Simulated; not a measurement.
# GaO4: from a guess to a relaxed structure, part 4 of 4

The task: take a trial cell of GaO4 to zero force and stress.

DFT PBE, scalar-relativistic, plane waves, PAW. The steps go on from the part before.

## 7. Relaxation on the finer mesh

The end of the coarse run is made exact in the group found at a tolerance of 0.06 Å and reduced to its primitive cell.

input.yaml

```yaml
crystal:
  lattice:
    - [3.5763977386, 0.0, 0.0]
    - [0.0, 3.5763977386, 0.0]
    - [0.0, 0.0, 3.5763977386]
  atoms:
    - { symbol: Ga, position: [0.0, 0.0, 0.0] }
    - { symbol: O, position: [0.0, 0.5, 0.5] }
    - { symbol: O, position: [0.5, 0.0, 0.5] }
    - { symbol: O, position: [0.5, 0.5, 0.0] }
    - { symbol: O, position: [0.5, 0.5, 0.5] }
basis:
  ecutwfc: 420
kpoints:
  mp_grid: { grid: [10, 10, 10] }
hamiltonian:
  xc: pbe
scf:
  occupations: { method: gaussian, width: 0.1 }
output:
  forces: true
  stress: true
  eigenvalues: true
relax:
  adjacent_minimum: "off"
  f_tol: 0.01
  max_steps: 80
  cell: { stress_tol: 0.05 }
```

On the command line:

```console
dft run input.yaml --threads 1 --pin off --max-ram 2560MiB --backend cpu --events-out ev --progress --plain --runs-dir out
```

What it wrote:

```text
Warning: RAYON_NUM_THREADS=1 ignored (pool sized by the plan → 1); use --threads N
Engine: dft, aarch64-unknown-linux-gnu
Pseudopotentials: kind: paw
Pseudopotential: Ga, paw, valence charge 13, recommended cutoff 420 eV (normal), Ga.paw
Pseudopotential: O, paw, valence charge 6, recommended cutoff 420 eV (normal), O.paw
Functional definition: PBE
  parameter kappa = 0.804
  parameter beta = 0.06672455060314922
  exchange = pbe_x(kappa = kappa, mu = beta*pi^2/3)
  correlation = pbe_c(beta = beta)
Crystal: 5 atoms, lattice volume = 45.744 Å³
Basis set: ecut = 420 eV, 895 PW (Γ), exchange–correlation on 48×48×48 points (8 copies of the dense FFT grid, shifted against one another)
Bands: 24, of which v1, the nominal top of the filled ones, is band 19 counted from 1 (18 counted from 0)
Symmetry: 48 space group operations
Space group: Pm-3m (ITA 221), of the structure as read, at distance tolerance 3.6e-5 Å
k-points: 56 of 1000
Non-local potential: Ga, projectors of the file, l = 0: 2, l = 1: 2, l = 2: 3, l = 3: 1
Non-local potential: O, projectors of the file, l = 0: 2, l = 1: 2, l = 2: 1
PAW form: soft (Blöchl's): semilocal exchange-correlation on the pseudo side does not see the compensation charge
PAW one-centre angular grid: Ga, 590 points (default); XC on 64 Gauss nodes
PAW one-centre angular grid: O, 110 points (default); XC on 64 Gauss nodes
Initial density: superposition of atomic densities (neutral atoms: chi_scale 0, normalization atom), corrected by the library's trained network
Initial wavefunctions: pseudopotential atomic-orbital guess
Functional: x = pbe(κ = 0.804, μ = 0.2195149727645171), c = pbe(β = 0.06672455060314922)
SCF iter   1: F=—  HF=-6039.012279 eV  |F-HF|=—  |Δ(HF+E_count)|=         —  Δρ=3.41e-2  dr2=4.50e-1  ethr=1.77e-3  ⟨swp⟩=5.0  Hψ=5068  notcnv=0
preconditioner: auto → Resta (q_TF=auto, 2.634 Å⁻¹)  ε∞=6.9  [insulator: Δε(μ)=0.151 eV  Ē_g=13.701 eV  σ=0.100 eV  W_gap=0.71  n_scr=18 (ndim 8)  ℏωp=33.4 eV  f_vac=0.000  D(μ)=1.46/eV (n_scr^D=6)  ε∞_Penn≈6.9]
SCF iter   2: F=—  HF=-6038.952840 eV  |F-HF|=—  |Δ(HF+E_count)|=   5.94e-2  Δρ=1.88e-2  dr2=1.52e-1  ethr=1.22e-3  ⟨swp⟩=1.9  Hψ=1909  notcnv=0
preconditioner: auto → Kerker (q_TF=auto, 2.634 Å⁻¹)  [metal: Δε(μ)=0.041 eV  Ē_g=13.664 eV  σ=0.100 eV  W_gap=0.22  n_scr=18 (ndim 8)  ℏωp=33.4 eV  f_vac=0.000  D(μ)=2.55/eV (n_scr^D=26)]
SCF iter   3: F=—  HF=-6038.921496 eV  |F-HF|=—  |Δ(HF+E_count)|=   3.13e-2  Δρ=2.36e-3  dr2=2.51e-3  ethr=4.11e-4  ⟨swp⟩=2.0  Hψ=1418  notcnv=0  defer=1
SCF iter   4: F=—  HF=-6038.921192 eV  |F-HF|=—  |Δ(HF+E_count)|=   3.05e-4  Δρ=9.82e-4  dr2=3.57e-4  ethr=6.78e-6  ⟨swp⟩=2.4  Hψ=2532  notcnv=0
SCF iter   5: F=—  HF=-6038.920898 eV  |F-HF|=—  |Δ(HF+E_count)|=   2.94e-4  Δρ=3.37e-4  dr2=3.50e-5  ethr=9.64e-7  ⟨swp⟩=2.1  Hψ=1842  notcnv=0
SCF iter   6: F=—  HF=-6038.920043 eV  |F-HF|=—  |Δ(HF+E_count)|=   8.55e-4  Δρ=8.45e-5  dr2=2.56e-6  ethr=9.45e-8  ⟨swp⟩=2.0  Hψ=2168  notcnv=0
SCF iter   7: F=—  HF=-6038.920044 eV  |F-HF|=—  |Δ(HF+E_count)|=   1.66e-6  Δρ=2.43e-5  dr2=1.95e-7  ethr=6.93e-9  ⟨swp⟩=2.1  Hψ=2000  notcnv=0
SCF iter   8: F=-6038.920044 eV  HF=-6038.920044 eV  |F-HF|=3.48e-9  |Δ(HF+E_count)|=   1.63e-7  Δρ=5.03e-6  dr2=8.79e-9  ethr=2.70e-10  ⟨swp⟩=6.1  Hψ=4784  notcnv=0
SCF 1 converged in 8 iterations: F = -6038.920044 eV  dr2 = 8.79e-9
relax step   1: F+E_penalty+E_count = -6038.92004434 eV  Δ(F+E_penalty+E_count) = +0.000e0 eV  max|allowed force component| = 1.767e-29 eV/Å  Δτ_max = 0.0000 Å  P = -0.843 GPa  Ω = 45.744 Å³  (8 SCF iters, dr2 threshold 1.00e-7 eV, accepted)
Crystal: 5 atoms, lattice volume = 45.575 Å³
Initial density: handed on by an earlier stage of this run
Initial wavefunctions: those handed on with the density
iter 1 solved again at ethr=7.69e-7 eV; its pass at ethr=3.10e-3 eV (dr2=2.85e-4 eV) is discarded
SCF iter   1: F=—  HF=-6038.922813 eV  |F-HF|=—  |Δ(HF+E_count)|=         —  Δρ=7.60e-4  dr2=2.90e-4  ethr=7.69e-7  ⟨swp⟩=2.2  Hψ=5736  notcnv=0
preconditioner: auto → Kerker (q_TF=auto, 2.635 Å⁻¹)  [metal: Δε(μ)=0.093 eV  Ē_g=13.658 eV  σ=0.100 eV  W_gap=0.42  n_scr=18 (ndim 8)  ℏωp=33.5 eV  f_vac=0.000  D(μ)=3.12/eV (n_scr^D=32)]
SCF iter   2: F=—  HF=-6038.921899 eV  |F-HF|=—  |Δ(HF+E_count)|=   9.14e-4  Δρ=4.27e-4  dr2=1.06e-4  ethr=7.69e-7  ⟨swp⟩=1.0  Hψ=1344  notcnv=0
SCF iter   3: F=—  HF=-6038.921880 eV  |F-HF|=—  |Δ(HF+E_count)|=   1.92e-5  Δρ=1.25e-4  dr2=1.04e-5  ethr=2.86e-7  ⟨swp⟩=2.3  Hψ=1806  notcnv=0
SCF iter   4: F=—  HF=-6038.921875 eV  |F-HF|=—  |Δ(HF+E_count)|=   4.94e-6  Δρ=4.51e-5  dr2=1.24e-6  ethr=2.80e-8  ⟨swp⟩=2.0  Hψ=1746  notcnv=0
iter 5 did not close the SCF: its close was put off for the readings that it lacked (scf_convergence_deferred on its scf_iter line)
SCF iter   5: F=-6038.921875 eV  HF=-6038.921875 eV  |F-HF|=2.85e-8  |Δ(HF+E_count)|=   1.85e-7  Δρ=1.15e-5  dr2=6.81e-8  ethr=3.36e-9  ⟨swp⟩=2.1  Hψ=2244  notcnv=0
SCF iter   6: F=-6038.921875 eV  HF=-6038.921875 eV  |F-HF|=1.96e-10  |Δ(HF+E_count)|=   8.28e-9  Δρ=2.78e-6  dr2=4.19e-9  ethr=1.84e-10  ⟨swp⟩=2.0  Hψ=3855  notcnv=0
SCF 2 converged in 6 iterations: F = -6038.921875 eV  dr2 = 4.19e-9
relax step   2: F+E_penalty+E_count = -6038.92187461 eV  Δ(F+E_penalty+E_count) = -1.830e-3 eV  max|allowed force component| = 2.248e-30 eV/Å  Δτ_max = 0.0000 Å  P = -0.281 GPa  Ω = 45.575 Å³  energy of the carried Pulay correction = +1.236e-3 eV  (6 SCF iters, dr2 threshold 5.00e-7 eV, accepted)
Crystal: 5 atoms, lattice volume = 45.491 Å³
iter 1 solved again at ethr=1.96e-7 eV; its pass at ethr=3.10e-3 eV (dr2=7.24e-5 eV) is discarded
SCF iter   1: F=—  HF=-6038.923459 eV  |F-HF|=—  |Δ(HF+E_count)|=         —  Δρ=3.82e-4  dr2=7.37e-5  ethr=1.96e-7  ⟨swp⟩=2.2  Hψ=5681  notcnv=0
preconditioner: auto → Kerker (q_TF=auto, 2.636 Å⁻¹)  [metal: Δε(μ)=0.087 eV  Ē_g=13.670 eV  σ=0.100 eV  W_gap=0.40  n_scr=18 (ndim 8)  ℏωp=33.5 eV  f_vac=0.000  D(μ)=3.11/eV (n_scr^D=26)]
SCF iter   2: F=—  HF=-6038.922568 eV  |F-HF|=—  |Δ(HF+E_count)|=   8.90e-4  Δρ=2.12e-4  dr2=2.59e-5  ethr=1.96e-7  ⟨swp⟩=2.3  Hψ=2150  notcnv=0
SCF iter   3: F=—  HF=-6038.922563 eV  |F-HF|=—  |Δ(HF+E_count)|=   4.84e-6  Δρ=6.36e-5  dr2=2.66e-6  ethr=7.00e-8  ⟨swp⟩=2.2  Hψ=1792  notcnv=0
SCF iter   4: F=—  HF=-6038.922562 eV  |F-HF|=—  |Δ(HF+E_count)|=   1.14e-6  Δρ=2.49e-5  dr2=3.01e-7  ethr=7.19e-9  ⟨swp⟩=2.0  Hψ=1742  notcnv=0
iter 5 did not close the SCF: its close was put off for the readings that it lacked (scf_convergence_deferred on its scf_iter line)
SCF iter   5: F=-6038.922562 eV  HF=-6038.922562 eV  |F-HF|=1.71e-8  |Δ(HF+E_count)|=   3.81e-8  Δρ=8.51e-6  dr2=3.34e-8  ethr=8.13e-10  ⟨swp⟩=2.0  Hψ=1623  notcnv=0
SCF iter   6: F=-6038.922562 eV  HF=-6038.922562 eV  |F-HF|=1.17e-10  |Δ(HF+E_count)|=   3.90e-9  Δρ=1.79e-6  dr2=1.23e-9  ethr=9.01e-11  ⟨swp⟩=1.8  Hψ=4236  notcnv=0
SCF 3 converged in 6 iterations: F = -6038.922562 eV  dr2 = 1.23e-9
relax step   3: F+E_penalty+E_count = -6038.92256224 eV  Δ(F+E_penalty+E_count) = -6.876e-4 eV  max|allowed force component| = 3.692e-29 eV/Å  Δτ_max = 0.0000 Å  P = +0.002 GPa  Ω = 45.491 Å³  energy of the carried Pulay correction = +1.850e-3 eV  (6 SCF iters, dr2 threshold 1.97e-7 eV, accepted)
Initial wavefunctions: pseudopotential atomic-orbital guess (no wavefunctions were taken with the density)
iter 1 solved again at ethr=1.61e-8 eV; its pass at ethr=3.10e-3 eV (dr2=5.94e-6 eV) is discarded
SCF iter   1: F=—  HF=-6038.921501 eV  |F-HF|=—  |Δ(HF+E_count)|=         —  Δρ=7.62e-5  dr2=4.28e-7  ethr=1.61e-8  ⟨swp⟩=3.0  Hψ=8803  notcnv=0
preconditioner: auto → Kerker (q_TF=auto, 2.636 Å⁻¹)  [metal: Δε(μ)=0.083 eV  Ē_g=13.667 eV  σ=0.100 eV  W_gap=0.38  n_scr=18 (ndim 8)  ℏωp=33.5 eV  f_vac=0.000  D(μ)=3.12/eV (n_scr^D=32)]
SCF iter   2: F=—  HF=-6038.920618 eV  |F-HF|=—  |Δ(HF+E_count)|=   8.83e-4  Δρ=3.71e-5  dr2=1.16e-7  ethr=1.16e-9  ⟨swp⟩=2.1  Hψ=2420  notcnv=0
SCF iter   3: F=—  HF=-6038.920618 eV  |F-HF|=—  |Δ(HF+E_count)|=   8.27e-8  Δρ=1.49e-5  dr2=1.94e-8  ethr=3.13e-10  ⟨swp⟩=2.7  Hψ=2274  notcnv=0
SCF iter   4: F=—  HF=-6038.920618 eV  |F-HF|=—  |Δ(HF+E_count)|=   2.38e-8  Δρ=1.98e-6  dr2=1.00e-9  ethr=5.23e-11  ⟨swp⟩=2.8  Hψ=2450  notcnv=0
SCF iter   5: F=—  HF=-6038.920618 eV  |F-HF|=—  |Δ(HF+E_count)|=  2.10e-10  Δρ=5.58e-7  dr2=8.97e-11  ethr=2.72e-12  ⟨swp⟩=2.0  Hψ=1987  notcnv=0
SCF iter   6: F=-6038.920618 eV  HF=-6038.920618 eV  |F-HF|=2.73e-11  |Δ(HF+E_count)|=  8.28e-11  Δρ=2.44e-7  dr2=3.48e-11  ethr=1.00e-12  ⟨swp⟩=4.0  Hψ=4322  notcnv=0
SCF 4 converged in 6 iterations: F = -6038.920618 eV  dr2 = 3.48e-11
relax step   4: F+E_penalty+E_count = -6038.92061776 eV  Δ(F+E_penalty+E_count) = +1.944e-3 eV  max|allowed force component| = 1.073e-29 eV/Å  Δτ_max = 0.0000 Å  P = -0.066 GPa  Ω = 45.491 Å³  stress off target by 6.62e-2 GPa  SCF on the basis re-selected at this cell (its energy is not comparable with the rows above)  (6 SCF iters)
basis re-selected at this cell: Δ(F+E_penalty+E_count) = +1.944e-3 eV, ΔP = -0.068 GPa vs the last step (what re-selecting the basis moved, of the pressure what is left beyond the Pulay correction that the steps carried, after the strain that the cell walked since its last selection, with what the two solves' SCF thresholds leave and, on support functions, any second-order correction that the steps lacked; it is no measure of the basis error at this ecutwfc). This SCF's stress stands 6.62e-2 GPa from its target on what of the cell is left free (relax.cell.stress_tol is 5.00e-2 GPa) and its largest allowed force component is 1.07e-29 eV/Å (relax.f_tol is 1.00e-2 eV/Å): not within both, so this SCF does not close the relaxation
Crystal: 5 atoms, lattice volume = 45.472 Å³
iter 1 solved again at ethr=1.31e-8 eV; its pass at ethr=3.10e-3 eV (dr2=4.86e-6 eV) is discarded
SCF iter   1: F=—  HF=-6038.921650 eV  |F-HF|=—  |Δ(HF+E_count)|=         —  Δρ=1.01e-4  dr2=4.88e-6  ethr=1.31e-8  ⟨swp⟩=1.8  Hψ=5304  notcnv=0
preconditioner: auto → Kerker (q_TF=auto, 2.636 Å⁻¹)  [metal: Δε(μ)=0.083 eV  Ē_g=13.671 eV  σ=0.100 eV  W_gap=0.38  n_scr=18 (ndim 8)  ℏωp=33.5 eV  f_vac=0.000  D(μ)=3.11/eV (n_scr^D=26)]
SCF iter   2: F=—  HF=-6038.920766 eV  |F-HF|=—  |Δ(HF+E_count)|=   8.84e-4  Δρ=5.03e-5  dr2=1.29e-6  ethr=1.31e-8  ⟨swp⟩=2.0  Hψ=2379  notcnv=0
SCF iter   3: F=—  HF=-6038.920766 eV  |F-HF|=—  |Δ(HF+E_count)|=   2.31e-7  Δρ=1.87e-5  dr2=2.53e-7  ethr=3.49e-9  ⟨swp⟩=1.0  Hψ=1344  notcnv=0
SCF iter   4: F=—  HF=-6038.920766 eV  |F-HF|=—  |Δ(HF+E_count)|=   6.10e-8  Δρ=8.76e-6  dr2=1.92e-8  ethr=6.84e-10  ⟨swp⟩=2.0  Hψ=1661  notcnv=0
iter 5 did not close the SCF: its close was put off for the readings that it lacked (scf_convergence_deferred on its scf_iter line)
SCF iter   5: F=-6038.920766 eV  HF=-6038.920766 eV  |F-HF|=1.75e-9  |Δ(HF+E_count)|=   2.32e-9  Δρ=5.07e-6  dr2=6.14e-9  ethr=5.19e-11  ⟨swp⟩=2.0  Hψ=1630  notcnv=0
SCF iter   6: F=-6038.920766 eV  HF=-6038.920766 eV  |F-HF|=1.00e-11  |Δ(HF+E_count)|=  3.67e-10  Δρ=6.01e-7  dr2=1.03e-10  ethr=1.66e-11  ⟨swp⟩=2.2  Hψ=4213  notcnv=0
SCF 5 converged in 6 iterations: F = -6038.920766 eV  dr2 = 1.03e-10
relax step   5: F+E_penalty+E_count = -6038.92076603 eV  Δ(F+E_penalty+E_count) = -1.483e-4 eV  max|allowed force component| = 2.932e-30 eV/Å  Δτ_max = 0.0000 Å  P = -0.002 GPa  Ω = 45.472 Å³  energy of the carried Pulay correction = +1.441e-4 eV  (6 SCF iters, dr2 threshold 1.10e-8 eV, accepted)
iter 1 solved again at ethr=1.38e-8 eV; its pass at ethr=3.10e-3 eV (dr2=5.09e-6 eV) is discarded
SCF iter   1: F=—  HF=-6038.921517 eV  |F-HF|=—  |Δ(HF+E_count)|=         —  Δρ=3.68e-5  dr2=2.03e-7  ethr=1.38e-8  ⟨swp⟩=3.0  Hψ=8877  notcnv=0
SCF iter   2: F=—  HF=-6038.920631 eV  |F-HF|=—  |Δ(HF+E_count)|=   8.86e-4  Δρ=1.74e-5  dr2=4.65e-8  ethr=5.47e-10  ⟨swp⟩=2.4  Hψ=2438  notcnv=0
SCF iter   3: F=—  HF=-6038.920631 eV  |F-HF|=—  |Δ(HF+E_count)|=   2.73e-9  Δρ=1.17e-5  dr2=2.09e-8  ethr=1.26e-10  ⟨swp⟩=1.0  Hψ=1344  notcnv=0
SCF iter   4: F=—  HF=-6038.920631 eV  |F-HF|=—  |Δ(HF+E_count)|=   3.19e-9  Δρ=3.13e-6  dr2=1.64e-9  ethr=5.66e-11  ⟨swp⟩=1.0  Hψ=1384  notcnv=0
SCF iter   5: F=—  HF=-6038.920631 eV  |F-HF|=—  |Δ(HF+E_count)|=  2.64e-10  Δρ=2.26e-6  dr2=8.71e-10  ethr=4.42e-12  ⟨swp⟩=1.0  Hψ=1344  notcnv=0
SCF iter   6: F=—  HF=-6038.920631 eV  |F-HF|=—  |Δ(HF+E_count)|=  8.37e-11  Δρ=1.63e-6  dr2=4.43e-10  ethr=2.35e-12  ⟨swp⟩=1.0  Hψ=1344  notcnv=0
SCF iter   7: F=—  HF=-6038.920631 eV  |F-HF|=—  |Δ(HF+E_count)|=  5.18e-11  Δρ=1.11e-6  dr2=2.07e-10  ethr=1.20e-12  ⟨swp⟩=1.0  Hψ=1344  notcnv=0
SCF iter   8: F=-6038.920631 eV  HF=-6038.920631 eV  |F-HF|=3.64e-12  |Δ(HF+E_count)|=  4.09e-11  Δρ=2.98e-7  dr2=1.49e-11  ethr=1.00e-12  ⟨swp⟩=3.0  Hψ=4356  notcnv=0
SCF 6 converged in 8 iterations: F = -6038.920631 eV  dr2 = 1.49e-11
relax step   6: F+E_penalty+E_count = -6038.92063110 eV  Δ(F+E_penalty+E_count) = +1.349e-4 eV  max|allowed force component| = 5.956e-30 eV/Å  Δτ_max = 0.0000 Å  P = -0.005 GPa  Ω = 45.472 Å³  stress off target by 5.27e-3 GPa  SCF on the basis re-selected at this cell (its energy is not comparable with the rows above)  (8 SCF iters)
basis re-selected at this cell: Δ(F+E_penalty+E_count) = +1.349e-4 eV, ΔP = -0.003 GPa vs the last step (what re-selecting the basis moved, of the pressure what is left beyond the Pulay correction that the steps carried, after the strain that the cell walked since its last selection, with what the two solves' SCF thresholds leave and, on support functions, any second-order correction that the steps lacked; it is no measure of the basis error at this ecutwfc). This SCF's stress stands 5.27e-3 GPa from its target on what of the cell is left free (relax.cell.stress_tol is 5.00e-2 GPa) and its largest allowed force component is 5.96e-30 eV/Å (relax.f_tol is 1.00e-2 eV/Å): within both
SCF converged after 8 iterations
Free energy (F): -6038.920631 eV
Harris-Foulkes:  -6038.920631 eV  (|F-HF|=3.64e-12)
Internal energy: -6038.905064 eV  (E = F + TS)
E sigma→0 (E₀):  -6038.912848 eV
Entropy (-TS):   -0.015567 eV (-3.113 meV/atom)
Fermi energy:    8.291847 eV
--- Per-component energies (eV) ---
  E_band       = -53.990150
  E_kinetic    = 797.523328
  E_local      = -2693.378141  (includes V_loc(G=0)·N_el)
  E_nonlocal   = 623.526110
  E_hartree    = 1101.995436
  E_xc         = -357.062036
  E_vxc        = -425.537129  (∫ρ·V_xc dr)
  E_paw        = -2622.245893  (= ΣΔE_a)
  E_vpaw       = -560.124192  (= ΣTr[D̂ρ^β])
  E_aug_tail   = 0.008978  (compensation charges beyond the density's cutoff)
  E_ewald      = -2889.272845
  E_smearing   = -0.015567  (= −TS)
  E_closure    = -0.000000  (closes the sum)
  Σ components = -6038.920631   (vs F -6038.920631, Δ=0.00e0)
--- Forces (eV/Å), atoms counted from 1 ---
  atom   1  Ga    -0.00000000     0.00000000     0.00000000
  atom   2  O     -0.00000000     0.00000000     0.00000000
  atom   3  O      0.00000000    -0.00000000    -0.00000000
  atom   4  O     -0.00000000    -0.00000000     0.00000000
  atom   5  O     -0.00000000     0.00000000    -0.00000000
  max |Σ_I F_I| component: 7.03e-30 eV/Å
--- Stress (GPa, compression-positive) ---
       -0.005271       0.000000      -0.000000
        0.000000      -0.005271       0.000000
       -0.000000       0.000000      -0.005271
  P = ⅓ Tr σ = -0.0053 GPa (-0.053 kbar)
--- Band table (eV; the first three rows and the last of 56) ---
  k-point 0: bands = ["-14.7132", "-8.3337", "-8.3337", "-6.3677", "-6.3677", "-6.3677", "-6.2959", "-6.2959", "-5.9274", "-0.5106", "-0.5106", "-0.5106", "5.9674", "6.2081", "6.2081", "6.2081", "6.7779", "6.7779", "6.7779", "12.2834", "12.2834", "12.2834", "17.9756", "17.9756"]
  k-point 1: bands = ["-14.6614", "-8.4585", "-8.3199", "-6.3715", "-6.3715", "-6.3675", "-6.3078", "-6.3062", "-6.0496", "-0.4748", "-0.4748", "-0.0959", "5.1387", "6.1830", "6.1830", "6.7228", "6.7435", "6.7435", "7.1350", "11.9806", "12.2852", "12.2852", "17.1884", "17.7899"]
  k-point 2: bands = ["-14.5163", "-8.8255", "-8.2830", "-6.3815", "-6.3815", "-6.3671", "-6.3594", "-6.3398", "-6.2152", "-0.3783", "-0.3783", "0.9306", "4.3854", "6.0672", "6.0672", "6.5823", "6.7018", "6.7018", "8.2101", "11.1272", "12.2914", "12.2914", "15.9445", "17.3657"]
  k-point 55: bands = ["-12.3486", "-9.6796", "-9.6796", "-9.6796", "-6.3441", "-6.3441", "-6.2580", "-6.2580", "-6.2580", "2.7248", "2.7248", "2.7248", "5.8342", "5.8342", "5.8342", "6.1144", "6.9738", "6.9738", "7.8923", "8.1278", "8.1278", "8.1278", "17.0593", "17.0593"]
--- Relaxed structure (4 steps of the walk, 4 accepted, 2 SCFs on fresh bases) ---
  F+E_penalty+E_count = -6038.92063110 eV   max|allowed force component| = 5.956e-30 eV/Å   (the final SCF, on the basis selected at the relaxed cell)
  cell:  # Å, volume = 45.4716 Å³
    - [3.5692752792569467, -3.159728815010311e-35, 3.209883240645393e-35]
    - [-3.159728815010311e-35, 3.5692752792569467, 0.0]
    - [3.209883240645393e-35, 0.0, 3.5692752792569467]
  atoms:
    - { symbol: Ga, position: [-9.423944563819482e-36, 3.6321453006368146e-36, 8.028583724445654e-37] }
    - { symbol: O, position: [4.038833384507328e-36, 0.5, 0.5] }
    - { symbol: O, position: [0.5, -1.6968709705705878e-36, 0.5] }
    - { symbol: O, position: [0.5, 0.5, -4.592770602164626e-37] }
    - { symbol: O, position: [0.5, 0.5, 0.5] }
```

It took 15 s on 1 thread of Arm Neoverse V2, shared host; peak memory 0.34 GiB.

Relaxation path:

```
step  energy from step 1 (eV/cell)  largest force component (eV/Å)  pressure (GPa)  volume (Å³)
   1                        0.0000                          0.0000           -0.84        45.74
   2                       -0.0018                          0.0000           -0.28        45.58
   3                       -0.0025                          0.0000            0.00        45.49
   4                       -0.0006                          0.0000           -0.07        45.49
   5                       -0.0007                          0.0000            0.00        45.47
   6                       -0.0006                          0.0000           -0.01        45.47
```

Step 1 is the start. Steps 4, 6 each repeat the geometry before them on a plane-wave basis chosen anew, so the energy can jump there without any move.

|  | before | after | change |
| --- | --- | --- | --- |
| a (Å) | 3.576 | 3.569 | -0.2 % |
| b (Å) | 3.576 | 3.569 | -0.2 % |
| c (Å) | 3.576 | 3.569 | -0.2 % |
| volume (Å³/atom) | 9.15 | 9.09 | -0.6 % |
| shortest distance (Å) | 1.788 | 1.785 | -0.2 % |
| space group (0.01 Å) | Pm-3m | Pm-3m | same |

Forces and stress were held to the start's 48 operations: a distortion of lower symmetry was not tested.

## 8. Changing settings: symmetry.detect false

input.yaml

```yaml
crystal:
  lattice:
    - [3.5692752793, 0.0, 0.0]
    - [0.0, 3.5692752793, 0.0]
    - [0.0, 0.0, 3.5692752793]
  atoms:
    - { symbol: Ga, position: [0.0, 0.0, 0.0] }
    - { symbol: O, position: [0.0, 0.5, 0.5] }
    - { symbol: O, position: [0.5, 0.0, 0.5] }
    - { symbol: O, position: [0.5, 0.5, 0.0] }
    - { symbol: O, position: [0.5, 0.5, 0.5] }
  symmetry: { detect: false }
basis:
  ecutwfc: 420
kpoints:
  mp_grid: { grid: [10, 10, 10] }
hamiltonian:
  xc: pbe
scf:
  occupations: { method: gaussian, width: 0.1 }
output:
  forces: true
  eigenvalues: true
  stress: true
```

On the command line:

```console
dft run input.yaml --threads 1 --pin off --max-ram 2560MiB --backend cpu --events-out ev --progress --plain --runs-dir out
```

What it wrote, cut to the lines that bear on the results:

```text
Warning: RAYON_NUM_THREADS=1 ignored (pool sized by the plan → 1); use --threads N
[...]
Pseudopotentials: kind: paw
Pseudopotential: Ga, paw, valence charge 13, recommended cutoff 420 eV (normal), Ga.paw
Pseudopotential: O, paw, valence charge 6, recommended cutoff 420 eV (normal), O.paw
Functional definition: PBE
[...]
Crystal: 5 atoms, lattice volume = 45.472 Å³
[...]
  atom   2  O      0.00000004     0.00000000    -0.00000000
  atom   3  O      0.00000002    -0.00000001    -0.00000001
  atom   4  O     -0.00000002    -0.00000002    -0.00000004
  atom   5  O     -0.00000002    -0.00000000    -0.00000000
[...]
--- Stress (GPa, compression-positive) ---
       -0.005381       0.000000       0.000000
        0.000000      -0.005389       0.000000
        0.000000       0.000000      -0.005387
  P = ⅓ Tr σ = -0.0054 GPa (-0.054 kbar)
--- Band table (eV; the first three rows and the last of 504) ---
[... band rows left out ...]
[...]
```

It took 37 s on 1 thread of Arm Neoverse V2, shared host; peak memory 0.72 GiB.

| run | ending | energy change | pressure (GPa) | gap (eV) | force (eV/Å) | cycles | time |
| --- | --- | --- | --- | --- | --- | --- | --- |
| step 7 | converged | 0 | 0.0 | 0.00 | 0.00 | - | 15 s |
| variant | converged | 0.0 meV/atom | 0.0 | 0.00 | 0.00 | 8 | 37 s |

The changed use of symmetry doesn't alter the result here (within 0.5 meV/atom).

## 9. Summary of results

This closing draws on all 4 parts. Changes of volume or cell count from the first structure of part 1.

| quantity | value |
| --- | --- |
| symmetry at the end (tolerance 0.05 Å) | space group Pm-3m (No. 221) |
| conventional cell | a = 3.569 Å, b = 3.569 Å, c = 3.569 Å, α = 90.00°, β = 90.00°, γ = 90.00° |
| volume | 9.09 Å³/atom |
| energy over the elements (uncorrected; H, N, O, F and Cl as molecules) | +0.80 eV/atom |
| gap on the mesh | none (metal) |

In words: The space group Pm-3m (No. 221) is kept, and the volume per atom shrinks by 15.8 % from the first guess. With a positive formation energy it can't be a ground state. No finished test with a distortion of lower symmetry is shown, so the end may be a saddle point. Some metallic runs here have no spin polarisation while others do; where cell and settings agree, the difference is what magnetism gains. Other magnetic orders were not searched.
